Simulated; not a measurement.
**YSb: how the settings move a single-point run**

Aim: see which settings change the result for YSb, by how much, and at what cost. The cell is built on a prototype (wurtzite) and needn't be the phase found in nature.

Method: reference: DFT, PBE, plane waves, PAW.

### 1 The starting structure

Symmetry: P6_3/mmc, No. 194, hexagonal system. The conventional cell has a = 5.274 Å, b = 5.274 Å, c = 6.135 Å, α = 90.00°, β = 90.00°, γ = 120.00°. Y (site symmetry -6m2) has 5 Sb at 3.05 to 3.07 Å as nearest neighbours. Around Sb (site symmetry -6m2) lie 5 Y at 3.05 to 3.07 Å.

Structure file:

```cif
data_structure
_symmetry_space_group_name_H-M 'P 1'
_symmetry_Int_Tables_number 1
_cell_length_a 5.2741
_cell_length_b 5.2741
_cell_length_c 6.1352
_cell_angle_alpha 90.000
_cell_angle_beta 90.000
_cell_angle_gamma 120.000
_cell_volume 147.79
loop_
_atom_site_label
_atom_site_type_symbol
_atom_site_fract_x
_atom_site_fract_y
_atom_site_fract_z
_atom_site_occupancy
Y1 Y 0.33333 0.66667 0.93750 1
Y2 Y 0.66667 0.33333 0.43750 1
Sb1 Sb 0.33333 0.66667 0.43750 1
Sb2 Sb 0.66667 0.33333 0.93750 1
```

### 2 Reference

input.yaml reads:

```yaml
crystal:
  lattice:
    - [5.2741157912, 0.0, 0.0]
    - [-2.6370578956, 4.5675182577, 0.0]
    - [0.0, 0.0, 6.1352054303]
  atoms:
    - { symbol: "Y", position: [0.3333333333, 0.6666666667, -0.0624996552] }
    - { symbol: "Y", position: [0.6666666667, 0.3333333333, 0.4375003448] }
    - { symbol: Sb, position: [0.3333333333, 0.6666666667, 0.4374996552] }
    - { symbol: Sb, position: [0.6666666667, 0.3333333333, 0.9374996552] }
kpoints:
  mp_grid: { grid: [6, 6, 4] }
hamiltonian:
  xc: pbe
scf:
  occupations: { method: fermi_dirac, width: 0.02 }
  n_extra_bands: 5
output:
  forces: true
  stress: true
  eigenvalues: true
```

Run with:

```bash
dft run input.yaml --threads 4 --pin off --max-ram 3686MiB --backend cpu --events-out ev --progress --plain --runs-dir out
```

Output (excerpt; [...] marks lines left out):

```text
Warning: the atoms were moved onto the symmetric positions of the space group found under crystal.symmetry.tolerance 1.0e-5 (fractional; no operation is sought that the atoms, as they stand in a round, miss by more than twice it, and no atom is moved by as much as it), and the run uses [...]
Warning: RAYON_NUM_THREADS=4 ignored (pool sized by the plan → 4); use --threads N
scf.n_extra_bands = 5 over 26 filled bands (N_el = 52.0): the run solves 31 bands
[...]
Pseudopotentials: kind: paw
Pseudopotential: Y, paw, valence charge 11, recommended cutoff 420 eV (normal), Y.paw
Pseudopotential: Sb, paw, valence charge 15, recommended cutoff 420 eV (normal), Sb.paw
Functional definition: PBE
[...]
Crystal: 4 atoms, lattice volume = 147.795 Å³
Basis set: ecut = 420 eV, 2943 PW (Γ), exchange–correlation on 72×72×90 points (8 copies of the dense FFT grid, shifted against one another)
Bands: 31, of which v1, the nominal top of the filled ones, is band 26 counted from 1 (25 counted from 0)
Symmetry: 24 space group operations
Space group: P63/mmc (ITA 194), of the structure as read, at distance tolerance 5.3e-5 Å
k-points: 21 of 144
[...]
SCF iter   1: F=—  HF=-20670.071006 eV  |F-HF|=—  |Δ(HF+E_count)|=         —  Δρ=1.17e-3  dr2=1.83e-3  ethr=1.77e-3  ⟨swp⟩=7.0  Hψ=2695  notcnv=0
[...]
SCF iter   7: F=-20670.074353 eV  HF=-20670.074353 eV  |F-HF|=1.37e-8  |Δ(HF+E_count)|=   1.82e-7  Δρ=3.18e-6  dr2=1.32e-8  ethr=1.92e-10  ⟨swp⟩=7.0  Hψ=2904  notcnv=0
[...]
SCF converged after 7 iterations
Free energy (F): -20670.074353 eV
[...]
E sigma→0 (E₀):  -20670.074147 eV
Entropy (-TS):   -0.000413 eV (-0.103 meV/atom)
Fermi energy:    7.394224 eV
[...]
--- Forces (eV/Å), atoms counted from 1 ---
  atom   1  Y      0.00000000     0.00000000     0.00000000
  atom   2  Y      0.00000000    -0.00000000     0.00000000
  atom   3  Sb     0.00000000     0.00000000     0.00000000
  atom   4  Sb     0.00000000    -0.00000000     0.00000000
[...]
--- Stress (GPa, compression-positive) ---
        0.252463       0.000000      -0.000000
        0.000000       0.252463      -0.000000
       -0.000000      -0.000000       0.000665
  P = ⅓ Tr σ = 0.1685 GPa (1.685 kbar)
--- Band table (eV; the first three rows and the last of 21) ---
[...]
```

It took 0.84 s on 4 threads of AMD EPYC 9R45 (Zen 5), shared host; peak memory 0.53 GiB.

### 3 Changed: occupations.method methfessel_paxton, occupations.width 0.5

Changes to input.yaml since step 2:

```diff
@@ -15,3 +15,3 @@
 scf:
-  occupations: { method: fermi_dirac, width: 0.02 }
+  occupations: { method: methfessel_paxton, width: 0.5 }
   n_extra_bands: 5
```

Run with:

```bash
dft run input.yaml --threads 4 --pin off --max-ram 3686MiB --backend cpu --events-out ev --progress --plain --runs-dir out
```

Output (excerpt; [...] marks lines left out):

```text
Warning: the atoms were moved onto the symmetric positions of the space group found under crystal.symmetry.tolerance 1.0e-5 (fractional; no operation is sought that the atoms, as they stand in a round, miss by more than twice it, and no atom is moved by as much as it), and the run uses [...]
Warning: RAYON_NUM_THREADS=4 ignored (pool sized by the plan → 4); use --threads N
scf.n_extra_bands = 5 over 26 filled bands (N_el = 52.0): the run solves 31 bands
[...]
[... 4 set-up lines as earlier in the session ...]
[...]
Crystal: 4 atoms, lattice volume = 147.795 Å³
Basis set: ecut = 420 eV, 2943 PW (Γ), exchange–correlation on 72×72×90 points (8 copies of the dense FFT grid, shifted against one another)
Bands: 31, of which v1, the nominal top of the filled ones, is band 26 counted from 1 (25 counted from 0)
[... 1 set-up line as earlier in the session ...]
[...]
SCF iter   8: F=-20670.067344 eV  HF=-20670.067344 eV  |F-HF|=9.10e-9  |Δ(HF+E_count)|=   6.87e-8  S|Δr|=    0.00e0  Δρ=1.75e-6  dr2=6.81e-9  ethr=1.92e-10  ⟨swp⟩=6.4  Hψ=2490  notcnv=0
[...]
SCF converged after 8 iterations
Stability not checked: this state was not tested for a lower state beside it, because cold or Methfessel-Paxton smearing, or corrected tetrahedra, fill the levels in a way that the test cannot read (fill_not_monotonic; see scf.lower_state_search)
Free energy (F): -20670.067344 eV
[...]
E sigma→0 (E₀):  -20670.073353 eV
Entropy (-TS):   0.024037 eV (6.009 meV/atom)
Fermi energy:    7.404931 eV
[...]
--- Forces (eV/Å), atoms counted from 1 ---
  atom   1  Y     -0.00000000     0.00000000     0.00000000
  atom   2  Y      0.00000000    -0.00000000     0.00000000
  atom   3  Sb     0.00000000     0.00000000     0.00000000
  atom   4  Sb     0.00000000    -0.00000000     0.00000000
[...]
--- Stress (GPa, compression-positive) ---
        0.215811       0.000000      -0.000000
        0.000000       0.215811      -0.000000
       -0.000000      -0.000000      -0.059460
  P = ⅓ Tr σ = 0.1241 GPa (1.241 kbar)
--- Band table (eV; the first three rows and the last of 21) ---
[...]
```

Run time: 0.87 s. Hardware: 4 threads of AMD EPYC 9R45 (Zen 5), shared host; peak memory 0.53 GiB.

Changing the smearing leaves the energy as it was (+0.2 meV/atom). Cost: 8 SCF cycles against 7.

### 4 Changed: mp_grid.shift [0, 0, 0.5]

Changes to input.yaml since step 2:

```diff
@@ -11,3 +11,3 @@
 kpoints:
-  mp_grid: { grid: [6, 6, 4] }
+  mp_grid: { grid: [6, 6, 4], shift: [0, 0, 0.5] }
 hamiltonian:
```

Run with:

```bash
dft run input.yaml --threads 4 --pin off --max-ram 3686MiB --backend cpu --events-out ev --progress --plain --runs-dir out
```

Output (excerpt; [...] marks lines left out):

```text
Warning: the atoms were moved onto the symmetric positions of the space group found under crystal.symmetry.tolerance 1.0e-5 (fractional; no operation is sought that the atoms, as they stand in a round, miss by more than twice it, and no atom is moved by as much as it), and the run uses [...]
Warning: RAYON_NUM_THREADS=4 ignored (pool sized by the plan → 4); use --threads N
scf.n_extra_bands = 5 over 26 filled bands (N_el = 52.0): the run solves 31 bands
[...]
[... 4 set-up lines as earlier in the session ...]
[...]
Crystal: 4 atoms, lattice volume = 147.795 Å³
Basis set: ecut = 420 eV, 2943 PW (Γ), exchange–correlation on 72×72×90 points (8 copies of the dense FFT grid, shifted against one another)
Bands: 31, of which v1, the nominal top of the filled ones, is band 26 counted from 1 (25 counted from 0)
[... 2 set-up lines as earlier in the session ...]
k-points: 14 of 144
[...]
SCF iter   1: F=—  HF=-20670.083069 eV  |F-HF|=—  |Δ(HF+E_count)|=         —  Δρ=1.33e-3  dr2=2.91e-3  ethr=1.77e-3  ⟨swp⟩=7.1  Hψ=1873  notcnv=0
[...]
SCF iter   7: F=-20670.085842 eV  HF=-20670.085842 eV  |F-HF|=9.90e-9  |Δ(HF+E_count)|=   5.34e-7  Δρ=4.41e-6  dr2=5.38e-8  ethr=1.92e-10  ⟨swp⟩=6.7  Hψ=1954  notcnv=0
[...]
SCF converged after 7 iterations
Free energy (F): -20670.085842 eV
[...]
E sigma→0 (E₀):  -20670.085842 eV
Entropy (-TS):   -0.000000 eV (-0.000 meV/atom)
Fermi energy:    7.647841 eV
[...]
--- Forces (eV/Å), atoms counted from 1 ---
  atom   1  Y     -0.00000000     0.00000000     0.00000000
  atom   2  Y      0.00000000    -0.00000000     0.00000000
  atom   3  Sb     0.00000000     0.00000000     0.00000000
  atom   4  Sb     0.00000000    -0.00000000     0.00000000
[...]
--- Stress (GPa, compression-positive) ---
        0.268999       0.000000      -0.000000
        0.000000       0.268999      -0.000000
       -0.000000      -0.000000      -0.181104
  P = ⅓ Tr σ = 0.1190 GPa (1.190 kbar)
--- Band table (eV; the first three rows and the last of 14) ---
[...]
```

Wall time 0.63 s (4 threads of AMD EPYC 9R45 (Zen 5), shared host); peak memory 0.51 GiB.

Changing the k-point mesh moves the energy by -2.9 meV/atom, and a gap of 0.55 eV opens on the mesh. Sampling errors of the energy have no fixed sign. A gap read on a mesh depends on which points the mesh holds, and a coarse mesh shifts the density too.

### 5 Variant: n_extra_bands 24

Changes to input.yaml since step 2:

```diff
@@ -16,3 +16,3 @@
   occupations: { method: fermi_dirac, width: 0.02 }
-  n_extra_bands: 5
+  n_extra_bands: 24
 output:
```

Run with:

```bash
dft run input.yaml --threads 4 --pin off --max-ram 3686MiB --backend cpu --events-out ev --progress --plain --runs-dir out
```

Output (excerpt; [...] marks lines left out):

```text
Warning: the atoms were moved onto the symmetric positions of the space group found under crystal.symmetry.tolerance 1.0e-5 (fractional; no operation is sought that the atoms, as they stand in a round, miss by more than twice it, and no atom is moved by as much as it), and the run uses [...]
Warning: RAYON_NUM_THREADS=4 ignored (pool sized by the plan → 4); use --threads N
scf.n_extra_bands = 24 over 26 filled bands (N_el = 52.0): the run solves 50 bands
[...]
[... 4 set-up lines as earlier in the session ...]
[...]
Crystal: 4 atoms, lattice volume = 147.795 Å³
Basis set: ecut = 420 eV, 2943 PW (Γ), exchange–correlation on 72×72×90 points (8 copies of the dense FFT grid, shifted against one another)
Bands: 50, of which v1, the nominal top of the filled ones, is band 26 counted from 1 (25 counted from 0)
[... 2 set-up lines as earlier in the session ...]
k-points: 21 of 144
[...]
SCF iter   1: F=—  HF=-20670.073259 eV  |F-HF|=—  |Δ(HF+E_count)|=         —  Δρ=1.22e-3  dr2=2.04e-3  ethr=1.77e-3  ⟨swp⟩=6.3  Hψ=4922  notcnv=0  defer=187
[...]
SCF iter   7: F=-20670.074353 eV  HF=-20670.074353 eV  |F-HF|=4.41e-9  |Δ(HF+E_count)|=   2.62e-7  Δρ=1.35e-6  dr2=2.49e-9  ethr=1.92e-10  ⟨swp⟩=15.8  Hψ=6545  notcnv=0
[...]
SCF converged after 7 iterations
Free energy (F): -20670.074353 eV
[...]
E sigma→0 (E₀):  -20670.074147 eV
Entropy (-TS):   -0.000413 eV (-0.103 meV/atom)
Fermi energy:    7.394233 eV
[...]
--- Forces (eV/Å), atoms counted from 1 ---
  atom   1  Y     -0.00000000     0.00000000     0.00000000
  atom   2  Y     -0.00000000    -0.00000000     0.00000000
  atom   3  Sb    -0.00000000     0.00000000     0.00000000
  atom   4  Sb     0.00000000    -0.00000000     0.00000000
[...]
--- Stress (GPa, compression-positive) ---
        0.252523      -0.000000      -0.000000
        0.000000       0.252523      -0.000000
       -0.000000      -0.000000       0.000661
  P = ⅓ Tr σ = 0.1686 GPa (1.686 kbar)
--- Band table (eV; the first three rows and the last of 21) ---
[...]
```

Run time: 1.1 s. Hardware: 4 threads of AMD EPYC 9R45 (Zen 5), shared host; peak memory 0.57 GiB.

Energy and cycle count are those of the reference, so the change (band count) left the result and the number of cycles as they were.

### 6 Changing settings: occupations.method gaussian, occupations.width 0.05

Changes to input.yaml since step 2:

```diff
@@ -15,3 +15,3 @@
 scf:
-  occupations: { method: fermi_dirac, width: 0.02 }
+  occupations: { method: gaussian, width: 0.05 }
   n_extra_bands: 5
```

Run with:

```bash
dft run input.yaml --threads 4 --pin off --max-ram 3686MiB --backend cpu --events-out ev --progress --plain --runs-dir out
```

Output (excerpt; [...] marks lines left out):

```text
Warning: the atoms were moved onto the symmetric positions of the space group found under crystal.symmetry.tolerance 1.0e-5 (fractional; no operation is sought that the atoms, as they stand in a round, miss by more than twice it, and no atom is moved by as much as it), and the run uses [...]
Warning: RAYON_NUM_THREADS=4 ignored (pool sized by the plan → 4); use --threads N
scf.n_extra_bands = 5 over 26 filled bands (N_el = 52.0): the run solves 31 bands
[...]
[... 4 set-up lines as earlier in the session ...]
[...]
Crystal: 4 atoms, lattice volume = 147.795 Å³
Basis set: ecut = 420 eV, 2943 PW (Γ), exchange–correlation on 72×72×90 points (8 copies of the dense FFT grid, shifted against one another)
Bands: 31, of which v1, the nominal top of the filled ones, is band 26 counted from 1 (25 counted from 0)
[... 2 set-up lines as earlier in the session ...]
k-points: 21 of 144
[...]
SCF iter   1: F=—  HF=-20670.071009 eV  |F-HF|=—  |Δ(HF+E_count)|=         —  Δρ=1.17e-3  dr2=1.83e-3  ethr=1.77e-3  ⟨swp⟩=6.4  Hψ=2647  notcnv=0
[...]
SCF iter   7: F=-20670.074356 eV  HF=-20670.074356 eV  |F-HF|=1.33e-8  |Δ(HF+E_count)|=   1.81e-7  Δρ=3.10e-6  dr2=1.28e-8  ethr=1.92e-10  ⟨swp⟩=7.7  Hψ=2957  notcnv=0
[...]
SCF converged after 7 iterations
Free energy (F): -20670.074356 eV
[...]
E sigma→0 (E₀):  -20670.074159 eV
Entropy (-TS):   -0.000395 eV (-0.099 meV/atom)
Fermi energy:    7.393755 eV
[...]
--- Forces (eV/Å), atoms counted from 1 ---
  atom   1  Y     -0.00000000     0.00000000     0.00000000
  atom   2  Y     -0.00000000    -0.00000000     0.00000000
  atom   3  Sb     0.00000000     0.00000000     0.00000000
  atom   4  Sb     0.00000000    -0.00000000     0.00000000
[...]
--- Stress (GPa, compression-positive) ---
        0.252690       0.000000      -0.000000
       -0.000000       0.252690      -0.000000
       -0.000000      -0.000000       0.001101
  P = ⅓ Tr σ = 0.1688 GPa (1.688 kbar)
--- Band table (eV; the first three rows and the last of 21) ---
[...]
```

Wall time 0.9 s (4 threads of AMD EPYC 9R45 (Zen 5), shared host); peak memory 0.53 GiB.

Changing the smearing hardly moves the energy: 0.0 meV/atom.

### 7 Variant: pseudopotentials.kind nc

Changes to input.yaml since step 2:

```diff
@@ -14,2 +14,3 @@
   xc: pbe
+  pseudopotentials: { kind: nc }
 scf:
```

Run with:

```bash
dft run input.yaml --threads 4 --pin off --max-ram 3686MiB --backend cpu --events-out ev --progress --plain --runs-dir out
```

Output (excerpt; [...] marks lines left out):

```text
Warning: the atoms were moved onto the symmetric positions of the space group found under crystal.symmetry.tolerance 1.0e-5 (fractional; no operation is sought that the atoms, as they stand in a round, miss by more than twice it, and no atom is moved by as much as it), and the run uses [...]
Warning: RAYON_NUM_THREADS=4 ignored (pool sized by the plan → 4); use --threads N
scf.n_extra_bands = 5 over 26 filled bands (N_el = 52.0): the run solves 31 bands
[...]
Pseudopotentials: kind: nc
Pseudopotential: Y, nc, valence charge 11, recommended cutoff 979.609905 eV (normal), Y.nc.paw
Pseudopotential: Sb, nc, valence charge 15, recommended cutoff 1088.45545 eV (normal), Sb.nc.paw
[... 1 set-up line as earlier in the session ...]
[...]
Crystal: 4 atoms, lattice volume = 147.795 Å³
Basis set: ecut = 1088.45545 eV, 12003 PW (Γ), exchange–correlation on 120×120×144 points (8 copies of the dense FFT grid, shifted against one another)
Bands: 31, of which v1, the nominal top of the filled ones, is band 26 counted from 1 (25 counted from 0)
[... 2 set-up lines as earlier in the session ...]
k-points: 21 of 144
[...]
SCF iter   1: F=—  HF=-7384.985121 eV  |F-HF|=—  |Δ(HF+E_count)|=         —  Δρ=3.07e-2  dr2=1.74e0  ethr=3.10e-3  ⟨swp⟩=11.9  Hψ=4233  notcnv=0
[...]
SCF iter   8: F=-7384.502445 eV  HF=-7384.502445 eV  |F-HF|=8.24e-8  |Δ(HF+E_count)|=   3.83e-6  Δρ=4.81e-6  dr2=2.63e-8  ethr=1.92e-10  ⟨swp⟩=19.2  Hψ=4978  notcnv=0
[...]
SCF converged after 8 iterations
Free energy (F): -7384.502445 eV
[...]
E sigma→0 (E₀):  -7384.502238 eV
Entropy (-TS):   -0.000414 eV (-0.104 meV/atom)
Fermi energy:    7.595623 eV
[...]
--- Forces (eV/Å), atoms counted from 1 ---
  atom   1  Y     -0.00000000     0.00000000     0.00000000
  atom   2  Y      0.00000000    -0.00000000     0.00000000
  atom   3  Sb     0.00000000     0.00000000     0.00000000
  atom   4  Sb     0.00000000    -0.00000000     0.00000000
[...]
--- Stress (GPa, compression-positive) ---
        0.271099       0.000000      -0.000000
        0.000000       0.271099      -0.000000
       -0.000000      -0.000000       0.020981
  P = ⅓ Tr σ = 0.1877 GPa (1.877 kbar)
--- Band table (eV; the first three rows and the last of 21) ---
[...]
```

Run time: 3.5 s. Hardware: 4 threads of AMD EPYC 9R45 (Zen 5), shared host; peak memory 0.97 GiB.

Total energies don't compare across a change of potentials; pressure, gap, moments and forces, where computed, barely move. The two sets of potentials agree on what can be compared.

### 8 Variant: preconditioner kerker

Changes to input.yaml since step 2:

```diff
@@ -17,2 +17,3 @@
   n_extra_bands: 5
+  mixing: { preconditioner: kerker }
 output:
```

Run with:

```bash
dft run input.yaml --threads 4 --pin off --max-ram 3686MiB --backend cpu --events-out ev --progress --plain --runs-dir out
```

Output (excerpt; [...] marks lines left out):

```text
Warning: the atoms were moved onto the symmetric positions of the space group found under crystal.symmetry.tolerance 1.0e-5 (fractional; no operation is sought that the atoms, as they stand in a round, miss by more than twice it, and no atom is moved by as much as it), and the run uses [...]
Warning: RAYON_NUM_THREADS=4 ignored (pool sized by the plan → 4); use --threads N
scf.n_extra_bands = 5 over 26 filled bands (N_el = 52.0): the run solves 31 bands
[...]
[... 4 set-up lines as earlier in the session ...]
[...]
Crystal: 4 atoms, lattice volume = 147.795 Å³
Basis set: ecut = 420 eV, 2943 PW (Γ), exchange–correlation on 72×72×90 points (8 copies of the dense FFT grid, shifted against one another)
Bands: 31, of which v1, the nominal top of the filled ones, is band 26 counted from 1 (25 counted from 0)
[... 2 set-up lines as earlier in the session ...]
k-points: 21 of 144
[...]
SCF iter   1: F=—  HF=-20670.071006 eV  |F-HF|=—  |Δ(HF+E_count)|=         —  Δρ=1.17e-3  dr2=1.83e-3  ethr=1.77e-3  ⟨swp⟩=7.0  Hψ=2695  notcnv=0
[...]
SCF iter   8: F=-20670.074353 eV  HF=-20670.074353 eV  |F-HF|=7.32e-9  |Δ(HF+E_count)|=   3.49e-8  Δρ=1.49e-6  dr2=4.39e-9  ethr=1.92e-10  ⟨swp⟩=8.3  Hψ=2510  notcnv=0
[...]
SCF converged after 8 iterations
Free energy (F): -20670.074353 eV
[...]
E sigma→0 (E₀):  -20670.074147 eV
Entropy (-TS):   -0.000413 eV (-0.103 meV/atom)
Fermi energy:    7.394218 eV
[...]
--- Forces (eV/Å), atoms counted from 1 ---
  atom   1  Y     -0.00000000     0.00000000     0.00000000
  atom   2  Y      0.00000000    -0.00000000     0.00000000
  atom   3  Sb    -0.00000000     0.00000000     0.00000000
  atom   4  Sb     0.00000000    -0.00000000     0.00000000
[...]
--- Stress (GPa, compression-positive) ---
        0.252522       0.000000      -0.000000
       -0.000000       0.252522      -0.000000
       -0.000000      -0.000000       0.000706
  P = ⅓ Tr σ = 0.1686 GPa (1.686 kbar)
--- Band table (eV; the first three rows and the last of 21) ---
[...]
```

It took 0.87 s on 4 threads of AMD EPYC 9R45 (Zen 5), shared host; peak memory 0.53 GiB.

Same state: the changed mixing leaves the energy within 0.5 meV/atom. Cost: 8 SCF cycles against 7.

### 9 Side by side

```tsv
run	ending	energy change	pressure (GPa)	gap (eV)	force (eV/Å)	cycles	time
reference	converged	0	0.2	0.00	0.00	7	0.84 s
1: occupations.method methfessel_paxton, occupations.width 0.5	converged	+0.2 meV/atom (σ→0)	0.1	0.00	0.00	8	0.87 s
2: mp_grid.shift [0, 0, 0.5]	converged	-2.9 meV/atom	0.1	0.55	0.00	7	0.63 s
3: n_extra_bands 24	converged	0.0 meV/atom	0.2	0.00	0.00	7	1.1 s
4: occupations.method gaussian, occupations.width 0.05	converged	0.0 meV/atom (σ→0)	0.2	0.00	0.00	7	0.9 s
5: pseudopotentials.kind nc	converged	not comparable	0.2	0.00	0.00	8	3.5 s
6: preconditioner kerker	converged	0.0 meV/atom	0.2	0.00	0.00	8	0.87 s
```

Residual by cycle in the longest SCF loop of each run; runs are numbered as in the table. The quantity is the density residual dr2, in eV.

```tsv
cycle	reference	run 1	run 2	run 3	run 4	run 5	run 6
1	0.00183	0.00215	0.00291	0.00204	0.00183	1.74	0.00183
2	0.00106	0.0014	0.00149	8.2e-4	0.00105	0.493	0.00121
3	1.7e-4	1.5e-4	2.0e-4	1.9e-4	1.7e-4	0.0681	1.4e-4
4	4.3e-5	6.9e-5	3.9e-5	2.2e-5	4.2e-5	0.00458	6.3e-5
5	5.3e-6	1.9e-5	5.5e-6	1.6e-6	5.2e-6	4.0e-4	1.9e-5
6	1.1e-6	2.7e-6	1.4e-6	2.5e-7	1.0e-6	2.1e-5	2.3e-6
7	1.3e-8	1.2e-7	5.4e-8	2.5e-9	1.3e-8	8.8e-7	1.3e-7
8	-	6.8e-9	-	-	-	2.6e-8	4.4e-9
```

**Reading.** Of the variants the dearest is «pseudopotentials.kind nc» (3.5 s), the cheapest «mp_grid.shift [0, 0, 0.5]» (0.63 s), on a shared host.
